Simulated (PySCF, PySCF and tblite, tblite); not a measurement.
# C4H10BO3−: a scan of pseudorotation, part 2 of 4

PySCF and tblite. Atoms count from 0.

## 8. Shieldings, coordinate held at 288: PBE0/pcSseg-1

Job settings and geometry (Å):

```
{"job": {"kind": "nmr", "xc": "PBE0", "basis": "pcSseg-1", "every": 2, "pop": false}, "charge": -1, "multiplicity": 1}
C      2.429382     0.422861     0.582579
O      2.317235    -0.858244     0.073546
B      0.975384    -1.263872    -0.418050
O      0.468201    -0.370716    -1.526394
C     -0.546098     0.429296    -1.051863
C     -0.951672    -0.105321     0.349508
C     -2.408779    -0.597425     0.376686
O     -0.081084    -1.131249     0.652034
H      3.462451     0.571651     0.930404
H      2.209549     1.191390    -0.176965
H      1.750172     0.590570     1.434684
H      1.099483    -2.400715    -0.792693
H     -0.224651     1.489750    -0.977207
H     -1.406031     0.398275    -1.748324
H     -0.861094     0.713304     1.099333
H     -2.536610    -1.380897    -0.366245
H     -3.095246     0.222873     0.164451
H     -2.634383    -1.010388     1.358460
```

The log of the run:

```text
coarse grid: 14888 points
cycle   1  E = -408.2666799646  dE =  1.013e+00  |g| = 1.081e+00  |ddm| = 3.567e+00
cycle   2  E = -407.9157692799  dE =  3.509e-01  |g| = 1.742e+00  |ddm| = 3.988e+00
cycle   3  E = -408.5016956229  dE = -5.859e-01  |g| = 1.208e-01  |ddm| = 2.901e+00
cycle   4  E = -408.5038606117  dE = -2.165e-03  |g| = 7.007e-02  |ddm| = 1.404e-01
cycle   5  E = -408.5049731573  dE = -1.113e-03  |g| = 1.430e-02  |ddm| = 6.659e-02
cycle   6  E = -408.5050019881  dE = -2.883e-05  |g| = 6.117e-03  |ddm| = 1.498e-02
cycle   7  E = -408.5050086305  dE = -6.642e-06  |g| = 6.621e-04  |ddm| = 5.591e-03
final grid: 143384 points
cycle   8  E = -408.5821072286  dE = -5.586e-05  |g| = 1.354e-02  |ddm| = 3.230e-02
cycle   9  E = -408.5820755943  dE =  3.163e-05  |g| = 1.895e-02  |ddm| = 2.120e-02
cycle  10  E = -408.5821414717  dE = -6.588e-05  |g| = 1.385e-03  |ddm| = 1.380e-02
cycle  11  E = -408.5821419063  dE = -4.346e-07  |g| = 2.059e-04  |ddm| = 1.990e-03
cycle  12  E = -408.5821419149  dE = -8.582e-09  |g| = 7.186e-05  |ddm| = 2.398e-04
cycle  13  E = -408.5821419159  dE = -1.025e-09  |g| = 2.455e-05  |ddm| = 7.555e-05
cycle  14  E = -408.5821419160  dE = -1.035e-10  |g| = 7.807e-06  |ddm| = 2.407e-05
converged SCF energy = -408.5821419160

GIAO shielding tensors (ppm)
atom      isotropic    diamagn.    paramagn.     s11        s22        s33       span
  0 C      135.466     244.485    -109.020    110.087    113.857    182.453     72.365
  1 O      285.803     394.560    -108.758    226.465    301.074    329.870    103.405
  2 B       94.372     187.046     -92.674     81.190    100.685    101.241     20.051
  3 O      279.882     398.070    -118.188    208.824    259.076    371.745    162.920
  4 C      107.435     245.250    -137.816     79.125     95.980    147.198     68.073
  5 C      110.071     243.200    -133.129     82.912     95.196    152.105     69.194
  6 C      157.068     248.732     -91.664    139.342    148.641    183.222     43.881
  7 O      250.369     398.442    -148.073    209.907    250.474    290.726     80.820
  8 H       28.542      28.644      -0.102     23.925     26.614     35.087     11.162
  9 H       28.194      31.080      -2.886     24.146     26.822     33.613      9.466
 10 H       28.090      31.442      -3.351     23.956     27.213     33.102      9.146
 11 H       28.560      30.987      -2.427     25.603     27.426     32.652      7.049
 12 H       27.311      31.822      -4.510     23.821     26.314     31.798      7.978
 13 H       28.144      31.258      -3.114     24.085     27.071     33.276      9.192
 14 H       27.400      32.411      -5.011     23.434     27.004     31.762      8.328
 15 H       31.001      30.910       0.091     27.784     29.864     35.355      7.571
 16 H       31.437      30.615       0.822     27.733     29.110     37.468      9.734
 17 H       30.591      30.127       0.464     26.768     28.759     36.246      9.479
```

It took 25 s on 1 thread of Arm Neoverse V1, shared host; peak memory 0.86 GiB.

This run: HOMO -1.83 eV, LUMO 5.21 eV.

## 9. Shieldings, coordinate held at 35.9: PBE0/pcSseg-1

Job settings and geometry (Å):

```
{"job": {"kind": "nmr", "xc": "PBE0", "basis": "pcSseg-1", "every": 2, "pop": false}, "charge": -1, "multiplicity": 1}
C      2.666388     0.307064     0.481057
O      2.268824    -0.968329     0.107720
B      0.851680    -1.113494    -0.257025
O      0.443449    -0.154602    -1.364346
C     -0.640954     0.589372    -0.960123
C     -1.099448     0.035285     0.414636
C     -2.387581    -0.797546     0.268067
O     -0.051921    -0.719030     0.894887
H      3.722488     0.267208     0.783266
H      2.566311     1.023942    -0.349597
H      2.073108     0.687553     1.326272
H      0.706131    -2.268952    -0.595328
H     -0.366139     1.661647    -0.863250
H     -1.457371     0.525113    -1.705389
H     -1.306039     0.866477     1.120923
H     -2.208234    -1.589933    -0.453866
H     -3.215387    -0.172113    -0.069049
H     -2.643869    -1.248517     1.225279
```

The log of the run:

```text
coarse grid: 14888 points
cycle   1  E = -408.2685754948  dE =  1.011e+00  |g| = 1.078e+00  |ddm| = 3.564e+00
cycle   2  E = -407.9311947446  dE =  3.374e-01  |g| = 1.725e+00  |ddm| = 3.905e+00
cycle   3  E = -408.5027141071  dE = -5.715e-01  |g| = 1.165e-01  |ddm| = 2.802e+00
cycle   4  E = -408.5047236090  dE = -2.010e-03  |g| = 6.633e-02  |ddm| = 1.307e-01
cycle   5  E = -408.5057434830  dE = -1.020e-03  |g| = 1.295e-02  |ddm| = 6.291e-02
cycle   6  E = -408.5057671813  dE = -2.370e-05  |g| = 5.727e-03  |ddm| = 1.344e-02
cycle   7  E = -408.5057728589  dE = -5.678e-06  |g| = 6.561e-04  |ddm| = 5.189e-03
final grid: 143384 points
cycle   8  E = -408.5828993533  dE = -5.162e-05  |g| = 1.418e-02  |ddm| = 2.968e-02
cycle   9  E = -408.5828622377  dE =  3.712e-05  |g| = 2.022e-02  |ddm| = 2.241e-02
cycle  10  E = -408.5829360405  dE = -7.380e-05  |g| = 1.320e-03  |ddm| = 1.479e-02
cycle  11  E = -408.5829364358  dE = -3.953e-07  |g| = 2.056e-04  |ddm| = 1.893e-03
cycle  12  E = -408.5829364446  dE = -8.751e-09  |g| = 7.218e-05  |ddm| = 2.523e-04
cycle  13  E = -408.5829364455  dE = -9.470e-10  |g| = 2.884e-05  |ddm| = 8.039e-05
converged SCF energy = -408.5829364455

GIAO shielding tensors (ppm)
atom      isotropic    diamagn.    paramagn.     s11        s22        s33       span
  0 C      137.346     243.638    -106.291    114.131    115.563    182.346     68.215
  1 O      299.495     394.262     -94.767    244.181    315.891    338.413     94.232
  2 B       94.782     187.103     -92.321     80.836    100.845    102.666     21.829
  3 O      288.348     399.465    -111.117    240.382    246.451    378.213    137.831
  4 C      109.726     244.530    -134.804     84.152     99.557    145.467     61.315
  5 C      110.607     241.820    -131.212     82.329     97.629    151.865     69.536
  6 C      158.372     249.425     -91.053    133.469    158.416    183.231     49.763
  7 O      257.128     399.575    -142.447    233.294    234.996    303.093     69.800
  8 H       28.764      28.423       0.341     24.333     26.786     35.174     10.841
  9 H       28.088      30.544      -2.457     23.621     26.812     33.831     10.211
 10 H       28.037      31.066      -3.028     23.485     27.319     33.309      9.824
 11 H       28.376      31.418      -3.042     25.173     27.733     32.221      7.048
 12 H       27.389      31.467      -4.078     23.111     26.230     32.826      9.715
 13 H       28.114      31.008      -2.895     24.459     26.951     32.931      8.472
 14 H       27.537      31.699      -4.163     23.384     27.010     32.216      8.833
 15 H       30.519      31.054      -0.535     26.729     30.259     34.569      7.840
 16 H       31.610      30.577       1.032     27.787     29.348     37.695      9.907
 17 H       30.814      30.161       0.652     27.068     28.938     36.435      9.366
```

Wall time 24 s (1 thread of Arm Neoverse V1, shared host); peak memory 0.86 GiB.

In short: HOMO -1.82 eV, LUMO 5.25 eV.

## 10. Shieldings, coordinate held at 108: PBE0/pcSseg-1

Job settings and geometry (Å):

```
{"job": {"kind": "nmr", "xc": "PBE0", "basis": "pcSseg-1", "every": 2, "pop": false}, "charge": -1, "multiplicity": 1}
C      2.688620     0.272217     0.605490
O      2.324677    -0.940388     0.036907
B      0.929090    -1.047052    -0.396346
O      0.555606     0.057867    -1.367523
C     -0.706649     0.508342    -1.066686
C     -1.064029     0.001662     0.358555
C     -2.425954    -0.713019     0.378107
O     -0.041024    -0.831527     0.753037
H      3.745157     0.211611     0.901936
H      2.569555     1.104204    -0.105026
H      2.084632     0.501593     1.496652
H      0.804697    -2.151829    -0.887634
H     -0.740665     1.612613    -1.117243
H     -1.449521     0.120795    -1.796550
H     -1.127248     0.866130     1.057009
H     -2.384886    -1.574097    -0.284105
H     -3.216476    -0.037337     0.050139
H     -2.645457    -1.059878     1.386233
```

The log of the run:

```text
coarse grid: 14888 points
cycle   1  E = -408.2699795053  dE =  1.016e+00  |g| = 1.078e+00  |ddm| = 3.563e+00
cycle   2  E = -407.9265555716  dE =  3.434e-01  |g| = 1.733e+00  |ddm| = 3.967e+00
cycle   3  E = -408.5036934262  dE = -5.771e-01  |g| = 1.240e-01  |ddm| = 2.865e+00
cycle   4  E = -408.5059799239  dE = -2.286e-03  |g| = 7.122e-02  |ddm| = 1.442e-01
cycle   5  E = -408.5070979757  dE = -1.118e-03  |g| = 1.563e-02  |ddm| = 6.723e-02
cycle   6  E = -408.5071322947  dE = -3.432e-05  |g| = 6.202e-03  |ddm| = 1.554e-02
cycle   7  E = -408.5071392999  dE = -7.005e-06  |g| = 6.207e-04  |ddm| = 5.801e-03
final grid: 143384 points
cycle   8  E = -408.5829481035  dE = -4.685e-05  |g| = 1.401e-02  |ddm| = 3.008e-02
cycle   9  E = -408.5829117028  dE =  3.640e-05  |g| = 1.997e-02  |ddm| = 2.209e-02
cycle  10  E = -408.5829841331  dE = -7.243e-05  |g| = 1.379e-03  |ddm| = 1.499e-02
cycle  11  E = -408.5829845595  dE = -4.264e-07  |g| = 1.959e-04  |ddm| = 1.931e-03
cycle  12  E = -408.5829845670  dE = -7.533e-09  |g| = 8.156e-05  |ddm| = 2.454e-04
cycle  13  E = -408.5829845683  dE = -1.201e-09  |g| = 2.920e-05  |ddm| = 8.422e-05
cycle  14  E = -408.5829845684  dE = -1.434e-10  |g| = 7.882e-06  |ddm| = 3.071e-05
converged SCF energy = -408.5829845684

GIAO shielding tensors (ppm)
atom      isotropic    diamagn.    paramagn.     s11        s22        s33       span
  0 C      137.507     243.626    -106.120    114.863    115.577    182.081     67.218
  1 O      303.250     393.985     -90.735    248.773    321.787    339.190     90.418
  2 B       94.989     187.011     -92.023     80.516    100.564    103.885     23.369
  3 O      277.749     399.535    -121.786    222.367    235.973    374.906    152.539
  4 C      108.768     244.374    -135.607     76.021    100.730    149.552     73.531
  5 C      111.903     242.286    -130.383     84.742     98.126    152.840     68.098
  6 C      158.164     249.100     -90.936    141.975    149.696    182.822     40.846
  7 O      254.492     400.017    -145.525    218.405    246.110    298.960     80.555
  8 H       28.781      28.405       0.376     24.412     26.795     35.137     10.724
  9 H       27.993      30.627      -2.635     23.384     26.939     33.655     10.271
 10 H       28.032      31.024      -2.993     23.419     27.211     33.465     10.047
 11 H       28.430      31.348      -2.919     25.339     27.638     32.312      6.973
 12 H       27.431      31.098      -3.667     23.686     26.632     31.974      8.288
 13 H       28.201      30.979      -2.777     23.614     27.664     33.326      9.711
 14 H       27.488      32.001      -4.513     23.420     26.423     32.620      9.200
 15 H       30.986      31.077      -0.091     27.620     30.141     35.198      7.577
 16 H       31.556      30.432       1.123     27.834     29.314     37.519      9.685
 17 H       30.602      30.107       0.496     26.905     28.562     36.340      9.434
```

Wall time 25 s (1 thread of Arm Neoverse V1, shared host); peak memory 0.86 GiB.

This run: HOMO -1.83 eV, LUMO 5.26 eV.

## 11. Shieldings, coordinate held at 180: PBE0/pcSseg-1

Job settings and geometry (Å):

```
{"job": {"kind": "nmr", "xc": "PBE0", "basis": "pcSseg-1", "every": 2, "pop": false}, "charge": -1, "multiplicity": 1}
C      2.478337     0.340515     0.698897
O      2.351853    -0.859996     0.019319
B      1.023250    -1.141243    -0.560728
O      0.589909    -0.023175    -1.493576
C     -0.670261     0.396966    -1.137379
C     -0.936048    -0.119374     0.296950
C     -2.397649    -0.537249     0.501994
O     -0.074842    -1.181321     0.483049
H      3.523017     0.447467     1.024995
H      2.221305     1.200052     0.060359
H      1.830752     0.378685     1.590530
H      1.123853    -2.206050    -1.120876
H     -0.742052     1.498874    -1.192679
H     -1.435300    -0.023698    -1.825826
H     -0.711402     0.698177     1.021609
H     -2.634746    -1.357245    -0.171820
H     -3.062109     0.303151     0.298439
H     -2.548932    -0.876096     1.525301
```

The log of the run:

```text
coarse grid: 14888 points
cycle   1  E = -408.2710779663  dE =  1.015e+00  |g| = 1.078e+00  |ddm| = 3.570e+00
cycle   2  E = -407.9162998036  dE =  3.548e-01  |g| = 1.746e+00  |ddm| = 4.012e+00
cycle   3  E = -408.5048467839  dE = -5.885e-01  |g| = 1.267e-01  |ddm| = 2.926e+00
cycle   4  E = -408.5072334006  dE = -2.387e-03  |g| = 7.306e-02  |ddm| = 1.473e-01
cycle   5  E = -408.5083972732  dE = -1.164e-03  |g| = 1.630e-02  |ddm| = 6.911e-02
cycle   6  E = -408.5084347358  dE = -3.746e-05  |g| = 6.405e-03  |ddm| = 1.655e-02
cycle   7  E = -408.5084423059  dE = -7.570e-06  |g| = 6.431e-04  |ddm| = 6.069e-03
final grid: 143384 points
cycle   8  E = -408.5841442416  dE = -5.361e-05  |g| = 1.372e-02  |ddm| = 3.290e-02
cycle   9  E = -408.5841108467  dE =  3.339e-05  |g| = 1.935e-02  |ddm| = 2.114e-02
cycle  10  E = -408.5841786975  dE = -6.785e-05  |g| = 1.391e-03  |ddm| = 1.422e-02
cycle  11  E = -408.5841791346  dE = -4.371e-07  |g| = 1.982e-04  |ddm| = 2.012e-03
cycle  12  E = -408.5841791424  dE = -7.821e-09  |g| = 7.556e-05  |ddm| = 2.313e-04
cycle  13  E = -408.5841791435  dE = -1.077e-09  |g| = 2.644e-05  |ddm| = 7.624e-05
cycle  14  E = -408.5841791436  dE = -1.186e-10  |g| = 8.195e-06  |ddm| = 2.711e-05
converged SCF energy = -408.5841791436

GIAO shielding tensors (ppm)
atom      isotropic    diamagn.    paramagn.     s11        s22        s33       span
  0 C      136.346     244.333    -107.988    111.842    115.867    181.328     69.486
  1 O      292.759     394.214    -101.455    234.963    308.925    334.388     99.425
  2 B       94.323     186.670     -92.346     81.782    100.268    100.920     19.138
  3 O      279.655     398.675    -119.020    220.975    249.700    368.290    147.315
  4 C      106.551     244.864    -138.313     72.485     98.505    148.664     76.179
  5 C      111.082     243.951    -132.869     86.055     97.171    150.020     63.965
  6 C      160.073     248.477     -88.404    143.299    151.745    185.173     41.874
  7 O      246.668     399.187    -152.519    224.517    236.102    279.386     54.869
  8 H       28.651      28.629       0.021     24.117     26.763     35.074     10.957
  9 H       27.960      31.079      -3.118     23.810     26.986     33.086      9.276
 10 H       28.168      31.340      -3.172     23.784     27.117     33.603      9.819
 11 H       28.483      30.976      -2.492     25.595     27.297     32.559      6.964
 12 H       27.545      31.289      -3.744     24.000     27.088     31.548      7.548
 13 H       28.269      31.075      -2.806     23.213     27.749     33.845     10.632
 14 H       27.470      32.836      -5.365     23.437     26.774     32.200      8.762
 15 H       31.205      30.758       0.447     28.096     29.766     35.755      7.659
 16 H       31.362      30.354       1.008     27.479     29.222     37.385      9.906
 17 H       30.444      30.081       0.363     26.681     28.357     36.295      9.615
```

Wall time 24 s (1 thread of Arm Neoverse V1, shared host); peak memory 0.86 GiB.

This run: HOMO -1.94 eV, LUMO 5.23 eV.

## 12. Shieldings, coordinate held at 252: PBE0/pcSseg-1

Job settings and geometry (Å):

```
{"job": {"kind": "nmr", "xc": "PBE0", "basis": "pcSseg-1", "every": 2, "pop": false}, "charge": -1, "multiplicity": 1}
C      2.406287     0.418014     0.633094
O      2.323864    -0.853612     0.095201
B      1.004234    -1.261753    -0.453939
O      0.525503    -0.325790    -1.541483
C     -0.559716     0.394890    -1.097602
C     -0.930977    -0.128401     0.316977
C     -2.404948    -0.551518     0.410359
O     -0.094516    -1.193881     0.576796
H      3.445300     0.598460     0.946883
H      2.125654     1.195149    -0.096295
H      1.756046     0.538429     1.516049
H      1.159440    -2.382341    -0.864429
H     -0.333232     1.480369    -1.061558
H     -1.411304     0.262343    -1.794681
H     -0.769623     0.684817     1.061520
H     -2.601540    -1.336115    -0.316184
H     -3.059322     0.298386     0.214882
H     -2.610103    -0.941088     1.405907
```

The log of the run:

```text
coarse grid: 14888 points
cycle   1  E = -408.2671297910  dE =  1.013e+00  |g| = 1.080e+00  |ddm| = 3.568e+00
cycle   2  E = -407.9139172250  dE =  3.532e-01  |g| = 1.745e+00  |ddm| = 3.994e+00
cycle   3  E = -408.5019662679  dE = -5.880e-01  |g| = 1.228e-01  |ddm| = 2.909e+00
cycle   4  E = -408.5042081706  dE = -2.242e-03  |g| = 7.127e-02  |ddm| = 1.436e-01
cycle   5  E = -408.5053451697  dE = -1.137e-03  |g| = 1.485e-02  |ddm| = 6.750e-02
cycle   6  E = -408.5053760776  dE = -3.091e-05  |g| = 6.225e-03  |ddm| = 1.531e-02
cycle   7  E = -408.5053830412  dE = -6.964e-06  |g| = 6.567e-04  |ddm| = 5.747e-03
final grid: 143384 points
cycle   8  E = -408.5822328378  dE = -5.592e-05  |g| = 1.351e-02  |ddm| = 3.206e-02
cycle   9  E = -408.5822013421  dE =  3.150e-05  |g| = 1.891e-02  |ddm| = 2.108e-02
cycle  10  E = -408.5822668559  dE = -6.551e-05  |g| = 1.398e-03  |ddm| = 1.380e-02
cycle  11  E = -408.5822672974  dE = -4.415e-07  |g| = 2.061e-04  |ddm| = 2.009e-03
cycle  12  E = -408.5822673059  dE = -8.474e-09  |g| = 7.463e-05  |ddm| = 2.385e-04
cycle  13  E = -408.5822673070  dE = -1.082e-09  |g| = 2.602e-05  |ddm| = 7.766e-05
cycle  14  E = -408.5822673071  dE = -1.121e-10  |g| = 8.108e-06  |ddm| = 2.559e-05
converged SCF energy = -408.5822673071

GIAO shielding tensors (ppm)
atom      isotropic    diamagn.    paramagn.     s11        s22        s33       span
  0 C      135.437     244.538    -109.102    109.921    114.045    182.344     72.424
  1 O      286.095     394.509    -108.414    227.376    300.913    329.997    102.621
  2 B       94.336     186.971     -92.636     81.354    100.540    101.113     19.759
  3 O      279.787     398.012    -118.226    205.611    259.627    374.121    168.511
  4 C      106.746     245.095    -138.349     76.837     95.666    147.734     70.897
  5 C      110.451     243.768    -133.316     83.349     95.501    152.504     69.155
  6 C      157.706     248.557     -90.851    142.418    147.189    183.510     41.091
  7 O      247.243     398.410    -151.167    209.925    244.451    287.353     77.428
  8 H       28.536      28.658      -0.123     23.915     26.614     35.078     11.163
  9 H       28.162      31.210      -3.048     24.196     26.981     33.309      9.113
 10 H       28.118      31.421      -3.303     23.944     27.043     33.367      9.423
 11 H       28.564      30.920      -2.356     25.650     27.378     32.664      7.014
 12 H       27.336      31.650      -4.314     23.943     26.490     31.575      7.632
 13 H       28.164      31.181      -3.017     23.743     27.205     33.543      9.801
 14 H       27.368      32.709      -5.340     23.432     26.892     31.781      8.348
 15 H       31.119      30.863       0.256     27.992     29.781     35.584      7.592
 16 H       31.385      30.564       0.821     27.671     29.112     37.373      9.702
 17 H       30.510      30.117       0.393     26.667     28.617     36.245      9.578
```

Wall time 23 s (1 thread of Arm Neoverse V1, shared host); peak memory 0.86 GiB.

In short: HOMO -1.83 eV, LUMO 5.21 eV.

(Continued in part 3 of 4.)
